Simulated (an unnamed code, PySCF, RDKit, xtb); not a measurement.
**C4H9AlS: which of the isomers drawn lies lowest?**

A sample of isomers of C4H9AlS is drawn. Aim: find which of them has the lowest free energy at 298.15 K, then its properties. The sample is small against all isomers, and the most stable one of this formula need not be in it.

The funnel: GFN2-xTB relaxations, single points with a density functional, relaxations at B3LYP-D3(BJ)/def2-SVP, harmonic vibrations (at GFN2-xTB), and a last energy at a higher level. All values are calculated.

2 further runs of the same task are left out: 2 set aside as unsound or not needed.

## (1) Candidates

Isomers were taken from a list of plausible structures; this is a sample, not all of them. That gives 3 candidates.

| label | SMILES | spin |
| --- | --- | --- |
| c145 | C=C[CH2][AlH][CH2]S | singlet |
| c288 | C=[CH][Al]([CH3])[CH2]S | singlet |
| c617 | C=C[CH2][Al]([CH3])[SH] | singlet |

Candidates are built by distance geometry, with a force field where one applies, in up to four conformers (letters a to d).

## (2) First filter: tight binding

All 10 starts are relaxed the same way. One of them, c617a (taken from a list of positional isomers, embedded by distance geometry and UFF), in full:

The input, start.xyz:

```xyz
15
c617a
C     -1.359730    -2.324222    -2.260662
C     -0.318480    -2.012739    -1.423094
C      0.480444    -0.742354    -1.617760
C      0.130072     1.933782     0.537203
Al    -0.601812     0.866479    -0.996004
S     -2.584816     1.357489    -1.856625
H     -1.871411    -3.266710    -2.116542
H     -1.653917    -1.647205    -3.069046
H     -0.024371    -2.699779    -0.651299
H      0.685333    -0.568956    -2.676652
H      1.377222    -0.778837    -1.005271
H     -0.559214     1.840448     1.427425
H      1.135439     1.526756     0.848521
H      0.299157     2.968076     0.278174
H     -3.254913     0.518896    -1.031662
```

Command:

```bash
$ xtb start.xyz --gfn 2 --opt
```

Standard output (excerpt; [...] marks lines left out):

```text
* xtb version 6.7.1
[...]
          :  # basis functions                  45          :
[...]
          :  # electrons                        34          :
[...]
          :  Hamiltonian                  GFN2-xTB          :
[...]
          :  net charge                          0          :
          :  unpaired electrons                  0          :
[...]
   *** convergence criteria satisfied after 15 iterations ***
[...]
   *** GEOMETRY OPTIMIZATION CONVERGED AFTER 31 ITERATIONS ***
[...]
   *** convergence criteria satisfied after 3 iterations ***
[...]
         ::                     SUMMARY                     ::
         :::::::::::::::::::::::::::::::::::::::::::::::::::::
         :: total energy             -17.437544108198 Eh    ::
         :: gradient norm              0.000489892007 Eh/a0 ::
         :: HOMO-LUMO gap              3.703276616062 eV    ::
         ::.................................................::
         :: SCC energy               -17.678233839503 Eh    ::
         :: -> isotropic ES            0.034155449036 Eh    ::
         :: -> anisotropic ES          0.002182259331 Eh    ::
         :: -> anisotropic XC          0.006367914993 Eh    ::
         :: -> dispersion             -0.009279149247 Eh    ::
         :: repulsion energy           0.240689731305 Eh    ::
         :: add. restraining           0.000000000000 Eh    ::
         :: total charge              -0.000000000000 e     ::
         :::::::::::::::::::::::::::::::::::::::::::::::::::::
[...]
        17        2.0000           -0.3679712             -10.0130 (HOMO)
        18                         -0.2318783              -6.3097 (LUMO)
[...]
          | TOTAL ENERGY              -17.437544108198 Eh   |
          | GRADIENT NORM               0.000489892007 Eh/α |
          | HOMO-LUMO GAP               3.703276616062 eV   |
           -------------------------------------------------
[...]
```

## (3) The minima found

10 of the 10 relaxations converged; 1 ended on a minimum already found. 9 distinct structures remain:

| label | start | SMILES after | spin | energy (kcal/mol) | note |
| --- | --- | --- | --- | --- | --- |
| c617a | drawn | C=C[CH2][Al]([CH3])[SH] | singlet | 0.0 |  |
| c617b | drawn | C=C[CH2][Al]([CH3])[SH] | singlet | 0.4 |  |
| c145a | drawn | [CH2][CH][CH2][AlH]1[CH2][SH]1 ‡ | singlet | 23.6 | bonds changed |
| c145d | drawn | [CH2][CH][CH2][AlH]1[CH2][SH]1 ‡ | singlet | 23.8 | bonds changed |
| c145c | drawn | [CH2][CH][CH2][AlH]1[CH2][SH]1 ‡ | singlet | 23.9 | bonds changed |
| c145b | drawn | [CH2][CH][CH2][AlH]1[CH2][SH]1 ‡ | singlet | 24.7 | bonds changed |
| c288b | drawn | [CH2][CH][Al]1([CH3])[CH2][SH]1 ‡ | singlet | 36.9 | bonds changed |
| c288c | drawn | [CH2][CH][Al]1([CH3])[CH2][SH]1 ‡ | singlet | 37.0 | bonds changed |
| c288a | drawn | [CH2][CH][Al]1([CH3])[CH2][SH]1 ‡ | singlet | 37.2 | bonds changed |

‡ marks the bonded skeleton alone, with all bonds drawn single: no Lewis structure was assigned that passes a check against the bond lengths.

## (4) Screening with a density functional

A choice of the minima (the low ones first, few conformers of a pattern, up to a cap) and the lowest that fell apart get a single point at r2SCAN-D4/def2-SVP on the tight-binding geometry, and one at HF/STO-3G for comparison. The lowest singlets are also tried as triplets at the same geometry (label ending in t). Within 40 kcal/mol but not screened, among others: c145c, c145b, c288a. The first, c617a:

The input, input.yaml:

```yaml
basis:
  gaussian:
    orbitals: def2-SVP
crystal:
  periodic: [false, false, false]
  atoms:
    - symbol: C
      position_ang: [-1.389274, -2.316522, -2.521288]
    - symbol: C
      position_ang: [-0.637084, -1.956571, -1.489811]
    - symbol: C
      position_ang: [0.302106, -0.802256, -1.478599]
    - symbol: C
      position_ang: [0.315480, 2.065695, 0.670382]
    - symbol: Al
      position_ang: [-0.545517, 0.813933, -0.603549]
    - symbol: S
      position_ang: [-2.645937, 1.179520, -1.172801]
    - symbol: H
      position_ang: [-2.065324, -3.153135, -2.468454]
    - symbol: H
      position_ang: [-1.342466, -1.797491, -3.465973]
    - symbol: H
      position_ang: [-0.710285, -2.510171, -0.559666]
    - symbol: H
      position_ang: [0.602536, -0.559205, -2.506398]
    - symbol: H
      position_ang: [1.211917, -1.056438, -0.923243]
    - symbol: H
      position_ang: [-0.068154, 1.949656, 1.690011]
    - symbol: H
      position_ang: [1.402150, 1.950746, 0.722323]
    - symbol: H
      position_ang: [0.110273, 3.103833, 0.385787]
    - symbol: H
      position_ang: [-2.661417, 0.059530, -1.892014]
hamiltonian:
  xc: {name: r2SCAN}
  dispersion: d4
scf:
  lower_state_search: off
output: {orbitals: {seedname: orbitals}}
```

Command:

```bash
$ dft run input.yaml --threads 2 --pin off --max-ram 5220MiB --events-out events.jsonl --progress --plain --runs-dir runs
```

Standard output (excerpt; [...] marks lines left out):

```text
Warning: RAYON_NUM_THREADS=2 ignored (pool sized by the plan → 2); use --threads N
Functional definition: r2SCAN
  name "r2SCAN"
[...]
1552 factors; their error is unknown
[...]
mean field -21715.40012724 eV, -798.0262354492 hartree, gradient 7.7e-6 eV, S^2 0.000000; 0 other end points of the search recorded, 0 dependent functions left out
reference -21715.40013953 eV, -798.0262359010 hartree; 31, 31 occupied and 106, 106 virtual orbitals, 1552 factors
Total energy: -21715.49213591 eV, -798.0296167053 hartree
Checks for a lower state left out: stability, starts, cluster_reference, orbital_swaps, neighbouring_geometries, increment
```

It took 3.9 s on 2 threads of Intel Xeon Platinum 8259CL at 2.50GHz (Skylake/Cascade Lake), shared host.

Relative energies in kcal/mol, each column from its lowest structure that stays in one piece:

| label | SMILES | spin | GFN2-xTB | HF/STO-3G | r2SCAN-D4/def2-SVP |
| --- | --- | --- | --- | --- | --- |
| c617a | C=C[CH2][Al]([CH3])[SH] | singlet | 0.0 | 0.0 | 0.0 |
| c617b | C=C[CH2][Al]([CH3])[SH] | singlet | 0.4 | 0.1 | 1.4 |
| c288b | [CH2][CH][Al]1([CH3])[CH2][SH]1 ‡ | singlet | 36.9 | 29.3 | 33.1 |
| c288c | [CH2][CH][Al]1([CH3])[CH2][SH]1 ‡ | singlet | 37.0 | 29.3 | 33.5 |
| c145a | [CH2][CH][CH2][AlH]1[CH2][SH]1 ‡ | singlet | 23.6 | 41.9 | 38.9 |
| c145d | [CH2][CH][CH2][AlH]1[CH2][SH]1 ‡ | singlet | 23.8 | 43.0 | 39.8 |
| c617at | C=C[CH2][Al]([CH3])[SH] | triplet | – | – | 88.5 |
| c288bt | [CH2][CH][Al]1([CH3])[CH2][SH]1 ‡ | triplet | – | – | 125.2 |

‡ marks the bonded skeleton alone, with all bonds drawn single: no Lewis structure was assigned that passes a check against the bond lengths.

Measured from c617a, GFN2-xTB misplaces c145d by 16 kcal/mol against r2SCAN-D4/def2-SVP, so minima dropped on its energies alone could hide the lowest isomer.

## (5) Refinement at B3LYP-D3(BJ)/def2-SVP

3 candidates are relaxed at B3LYP-D3(BJ)/def2-SVP (chosen among the lowest in one piece, one conformer a pattern). The first, c617a:

The input, input.yaml:

```yaml
basis:
  gaussian:
    orbitals: def2-SVP
crystal:
  periodic: [false, false, false]
  atoms:
    - {symbol: C, position_ang: [-1.389274, -2.316522, -2.521288]}
    - {symbol: C, position_ang: [-0.637084, -1.956571, -1.489811]}
    - {symbol: C, position_ang: [0.302106, -0.802256, -1.478599]}
    - {symbol: C, position_ang: [0.315480, 2.065695, 0.670382]}
    - {symbol: Al, position_ang: [-0.545517, 0.813933, -0.603549]}
    - {symbol: S, position_ang: [-2.645937, 1.179520, -1.172801]}
    - {symbol: H, position_ang: [-2.065324, -3.153135, -2.468454]}
    - {symbol: H, position_ang: [-1.342466, -1.797491, -3.465973]}
    - {symbol: H, position_ang: [-0.710285, -2.510171, -0.559666]}
    - {symbol: H, position_ang: [0.602536, -0.559205, -2.506398]}
    - {symbol: H, position_ang: [1.211917, -1.056438, -0.923243]}
    - {symbol: H, position_ang: [-0.068154, 1.949656, 1.690011]}
    - {symbol: H, position_ang: [1.402150, 1.950746, 0.722323]}
    - {symbol: H, position_ang: [0.110273, 3.103833, 0.385787]}
    - {symbol: H, position_ang: [-2.661417, 0.059530, -1.892014]}
hamiltonian:
  xc: {name: B3LYP}
  dispersion: d3bj
relax:
  f_tol: 0.006
scf:
  lower_state_search: off
```

Command:

```bash
$ dft run input.yaml --threads 2 --pin off --max-ram 5220MiB --events-out events.jsonl --progress --plain --runs-dir runs
```

Standard output (excerpt; [...] marks lines left out):

```text
Warning: RAYON_NUM_THREADS=2 ignored (pool sized by the plan → 2); use --threads N
[...]
Functional definition: B3LYP
  name "B3LYP"
[...]
1494 factors; integrals over basis functions are off by at most 4.0e-4 eV
[...]
mean field -21720.71289085 eV, -798.2214759106 hartree, gradient 7.9e-6 eV, S^2 0.000000; 0 other end points of the search recorded, 0 dependent functions left out
[...]
Atom 11 at     0.630115     1.734504     1.497022 Å, force    -0.000371     0.000120    -0.000915 eV/Å
Atom 12 at     1.306782     2.419287     0.011684 Å, force    -0.000917    -0.000472     0.000578 eV/Å
Atom 13 at    -0.233569     3.045929     0.657153 Å, force     0.000278    -0.000607    -0.000018 eV/Å
Atom 14 at    -2.768819    -0.089043    -1.722305 Å, force    -0.000039    -0.000072    -0.000013 eV/Å
Dipole moment:     0.336266    -0.102954     0.097540 e Å
Checks for a lower state left out: stability, starts, cluster_reference, orbital_swaps, neighbouring_geometries, increment
```

It took 2.3 min on 2 threads of Intel Xeon Platinum 8259CL at 2.50GHz (Skylake/Cascade Lake), shared host.

Energy change by step (eV): 0.0000, -0.0560, -0.0649, -0.0732, -0.0767, -0.0790, -0.0812, -0.0839, -0.0848, -0.0858, -0.0865, -0.0870, -0.0871, -0.0874, -0.0877, -0.0874, 0.0599, -0.0878, -0.0877, -0.0877, -0.0879, -0.0880, -0.0881, -0.0882, -0.0882, -0.0882, -0.0883, -0.0883, -0.0883, -0.0883.

After the run. Bond lengths: C1–C2 1.341 Å, C2–C3 1.491 Å, C3–Al5 1.984 Å, C4–Al5 1.954 Å, Al5–S6 2.191 Å, C1–H7 1.093 Å, C1–H8 1.095 Å, C2–H9 1.099 Å, C3–H10 1.107 Å, C3–H11 1.104 Å, C4–H12 1.105 Å, C4–H13 1.104 Å, C4–H14 1.102 Å, S6–H15 1.358 Å. Some angles: C1–C2–C3 126.5°, C2–C3–Al5 113.3°, C3–Al5–C4 123.5°, C3–Al5–S6 116.7°, C4–Al5–S6 119.8°, C1–C2–H9 117.8°, C3–C2–H9 115.7°, C2–C1–H7 121.4°, C2–C1–H8 121.6°, C2–C3–H10 111.1°.

## (6) Ranking at B3LYP-D3(BJ)/def2-SVP

| label | spin | r2SCAN-D4/def2-SVP (kcal/mol) | B3LYP-D3(BJ)/def2-SVP, relaxed (kcal/mol) | time |
| --- | --- | --- | --- | --- |
| c617a | singlet | 0.0 | 0.0 | 2.3 min |
| c288b | singlet | 33.1 | 31.9 | 86 s |
| c145a | singlet | 38.9 | 36.9 | 59 s |

c617a: Bond lengths: C1–C2 1.341 Å, C2–C3 1.491 Å, C3–Al5 1.984 Å, C4–Al5 1.954 Å, Al5–S6 2.191 Å, C1–H7 1.093 Å, C1–H8 1.095 Å, C2–H9 1.099 Å, C3–H10 1.107 Å, C3–H11 1.104 Å, C4–H12 1.105 Å, C4–H13 1.104 Å, C4–H14 1.102 Å, S6–H15 1.358 Å. Some angles: C1–C2–C3 126.5°, C2–C3–Al5 113.3°, C3–Al5–C4 123.5°, C3–Al5–S6 116.7°, C4–Al5–S6 119.8°, C1–C2–H9 117.8°, C3–C2–H9 115.7°, C2–C1–H7 121.4°, C2–C1–H8 121.6°, C2–C3–H10 111.1°.

c288b: Bond lengths: C1–C2 1.345 Å, C2–Al5 1.954 Å, C3–Al5 1.959 Å, C4–Al5 1.964 Å, C4–S6 1.890 Å, C1–H7 1.098 Å, C1–H8 1.098 Å, C2–H9 1.102 Å, C3–H10 1.103 Å, C3–H11 1.103 Å, C3–H12 1.105 Å, C4–H13 1.098 Å, C4–H14 1.100 Å, S6–H15 1.354 Å. Some angles: C1–C2–Al5 122.4°, C2–Al5–C3 122.1°, C2–Al5–C4 117.6°, C3–Al5–C4 120.3°, Al5–C4–S6 85.7°, C1–C2–H9 115.8°, Al5–C2–H9 121.8°, C2–C1–H7 121.9°, C2–C1–H8 123.1°, Al5–C3–H10 111.9°.

c145a: Bond lengths: C1–C2 1.344 Å, C2–C3 1.489 Å, C3–Al5 1.993 Å, C4–Al5 1.960 Å, C4–S6 1.895 Å, C1–H7 1.095 Å, C1–H8 1.093 Å, C2–H9 1.099 Å, C3–H10 1.106 Å, C3–H11 1.102 Å, Al5–H12 1.583 Å, C4–H13 1.098 Å, C4–H14 1.097 Å, S6–H15 1.359 Å. Some angles: C1–C2–C3 126.9°, C2–C3–Al5 112.4°, C3–Al5–C4 116.2°, Al5–C4–S6 82.1°, C1–C2–H9 117.5°, C3–C2–H9 115.4°, C2–C1–H7 121.5°, C2–C1–H8 121.4°, C2–C3–H10 110.8°, C2–C3–H11 111.4°.

## (7) Harmonic analysis of the finalists

The lowest few in one piece go on as finalists. In this search the thermal terms come from GFN2-xTB at its own nearest minimum. The first, c617a:

The input, start.xyz:

```xyz
15
c617a
C     -1.309075    -2.230644    -2.673367
C     -0.735034    -1.972142    -1.489075
C      0.249838    -0.890564    -1.199003
C      0.360504     2.131354     0.502097
Al    -0.592526     0.781391    -0.541278
S     -2.687897     1.110982    -1.091797
H     -2.054591    -3.021956    -2.784481
H     -1.042268    -1.668162    -3.574766
H     -1.050508    -2.572799    -0.625131
H      0.796727    -0.594307    -2.114528
H      1.009326    -1.212707    -0.465518
H      0.630115     1.734504     1.497022
H      1.306782     2.419287     0.011684
H     -0.233569     3.045929     0.657153
H     -2.768819    -0.089043    -1.722305
```

Command:

```bash
$ xtb start.xyz --gfn 2 --ohess tight
```

Standard output (excerpt; [...] marks lines left out):

```text
[...]
         ::                     SUMMARY                     ::
         :::::::::::::::::::::::::::::::::::::::::::::::::::::
         :: total energy             -17.437595553052 Eh    ::
         :: gradient norm              0.000149139284 Eh/a0 ::
         :: HOMO-LUMO gap              3.705294423819 eV    ::
         ::.................................................::
         :: SCC energy               -17.678431281144 Eh    ::
         :: -> isotropic ES            0.034111137113 Eh    ::
         :: -> anisotropic ES          0.002231377828 Eh    ::
         :: -> anisotropic XC          0.006404915769 Eh    ::
         :: -> dispersion             -0.009295117148 Eh    ::
         :: repulsion energy           0.240835728092 Eh    ::
         :: add. restraining           0.000000000000 Eh    ::
         :: total charge               0.000000000000 e     ::
         :::::::::::::::::::::::::::::::::::::::::::::::::::::
[...]
          | TOTAL ENERGY              -17.437595553051 Eh   |
          | TOTAL ENTHALPY            -17.316488748055 Eh   |
          | TOTAL FREE ENERGY         -17.364367457177 Eh   |
          | GRADIENT NORM               0.000149145914 Eh/α |
[...]
```

Hardware: 2 threads of Intel Xeon Platinum 8259CL at 2.50GHz (Skylake/Cascade Lake), shared host.

## (8) Zero-point energy and free-energy terms

As xtb prints them, at 298.15 K, with its own treatment of low modes:

| label | SMILES | spin | lowest mode (cm⁻¹) | zero-point (kcal/mol) | G − E (kcal/mol) |
| --- | --- | --- | --- | --- | --- |
| c617a | C=C[CH2][Al]([CH3])[SH] | singlet | 28 | 68.7 | 46.0 |
| c288b | [CH2][CH][Al]1([CH3])[CH2][SH]1 ‡ | singlet | 36 | 67.8 | 45.0 |
| c145a | [CH2][CH][CH2][AlH]1[CH2][SH]1 ‡ | singlet | 22 | 67.3 | 45.5 |

‡ marks the bonded skeleton alone, with all bonds drawn single: no Lewis structure was assigned that passes a check against the bond lengths.

## (9) Energies at the top level

Each finalist gets a single point at CCSD(T)/def2-SVP + MP2/def2-TZVPP - MP2/def2-SVP.

c617a, CCSD(T)/def2-SVP:

The input, input.yaml:

```yaml
basis:
  gaussian:
    orbitals: def2-SVP
crystal:
  periodic: [false, false, false]
  atoms:
    - {symbol: C, position_ang: [-1.309075, -2.230644, -2.673367]}
    - {symbol: C, position_ang: [-0.735034, -1.972142, -1.489075]}
    - {symbol: C, position_ang: [0.249838, -0.890564, -1.199003]}
    - {symbol: C, position_ang: [0.360504, 2.131354, 0.502097]}
    - {symbol: Al, position_ang: [-0.592526, 0.781391, -0.541278]}
    - {symbol: S, position_ang: [-2.687897, 1.110982, -1.091797]}
    - {symbol: H, position_ang: [-2.054591, -3.021956, -2.784481]}
    - {symbol: H, position_ang: [-1.042268, -1.668162, -3.574766]}
    - {symbol: H, position_ang: [-1.050508, -2.572799, -0.625131]}
    - {symbol: H, position_ang: [0.796727, -0.594307, -2.114528]}
    - {symbol: H, position_ang: [1.009326, -1.212707, -0.465518]}
    - {symbol: H, position_ang: [0.630115, 1.734504, 1.497022]}
    - {symbol: H, position_ang: [1.306782, 2.419287, 0.011684]}
    - {symbol: H, position_ang: [-0.233569, 3.045929, 0.657153]}
    - {symbol: H, position_ang: [-2.768819, -0.089043, -1.722305]}
correlation:
  method: ccsd_t
  frozen_orbitals: {S: 5, C: 1, H: 0, Al: 5}
```

Command:

```bash
$ dft run input.yaml --threads 2 --pin off --max-ram 5220MiB --events-out events.jsonl --progress --plain --runs-dir runs
```

Standard output (excerpt; [...] marks lines left out):

```text
Warning: RAYON_NUM_THREADS=2 ignored (pool sized by the plan → 2); use --threads N
Functional definition: HF
  name "HF"
[...]
1373 factors; integrals over basis functions are off by at most 1.3e-3 eV
[...]
mean field -21657.06838236 eV, -795.8825833634 hartree, gradient 1.5e-6 eV, S^2 0.000000; 0 other end points of the search recorded, 0 dependent functions left out
14 core orbitals not correlated: weight in the atoms' cores, before any rotation towards them, 1.000 or more for the frozen orbitals, at most 0.000 for the correlated occupied ones
reference -21657.06838236 eV, -795.8825833634 hartree; 17, 17 occupied and 106, 106 virtual orbitals, 1373 factors
second order -20.39721000 eV of doubles, -0.00000000 eV of singles
cycle   1  -21.69247622 eV  change    -1.3e0 eV  update   1.0e-1
[...]
cycle   9  -22.39039502 eV  change    1.2e-5 eV  update   2.2e-5
perturbative correction -0.74351400 eV, -0.0273236357 hartree
Total energy: -21680.20229138 eV, -796.7327388394 hartree
```

Wall time 22 s (2 threads of Intel Xeon Platinum 8259CL at 2.50GHz (Skylake/Cascade Lake), shared host); peak memory 0.93 GiB.

## (10) c617a at MP2/def2-TZVPP

input.yaml, as its differences from that of step 9:

```diff
@@ -1,4 +1 @@
-basis:
-  gaussian:
-    orbitals: def2-SVP
 crystal:
@@ -21,4 +18,7 @@
     - {symbol: H, position_ang: [-2.768819, -0.089043, -1.722305]}
+basis:
+  gaussian:
+    orbitals: def2-TZVPP
 correlation:
-  method: ccsd_t
+  method: mp2
   frozen_orbitals: {S: 5, C: 1, H: 0, Al: 5}
```

Command:

```bash
$ dft run input.yaml --threads 2 --pin off --max-ram 5220MiB --events-out events.jsonl --progress --plain --runs-dir runs
```

Standard output (excerpt; [...] marks lines left out):

```text
Warning: RAYON_NUM_THREADS=2 ignored (pool sized by the plan → 2); use --threads N
[... 2 set-up lines as earlier in the session ...]
[...]
1930 factors; integrals over basis functions are off by at most 1.0e-3 eV
[...]
mean field -21667.78454250 eV, -796.2763949850 hartree, gradient 5.1e-6 eV, S^2 0.000000; 0 other end points of the search recorded, 0 dependent functions left out
14 core orbitals not correlated: weight in the atoms' cores, before any rotation towards them, 1.000 or more for the frozen orbitals, at most 0.000 for the correlated occupied ones
reference -21667.78454250 eV, -796.2763949850 hartree; 17, 17 occupied and 303, 303 virtual orbitals, 1930 factors
second order -25.43071409 eV of doubles, -0.00000000 eV of singles
Total energy: -21693.21525659 eV, -797.2109564903 hartree
```

Run time: 15 s. Hardware: 2 threads of Intel Xeon Platinum 8259CL at 2.50GHz (Skylake/Cascade Lake), shared host; peak memory 1.1 GiB.

(Part 1 of 2 ends here.)
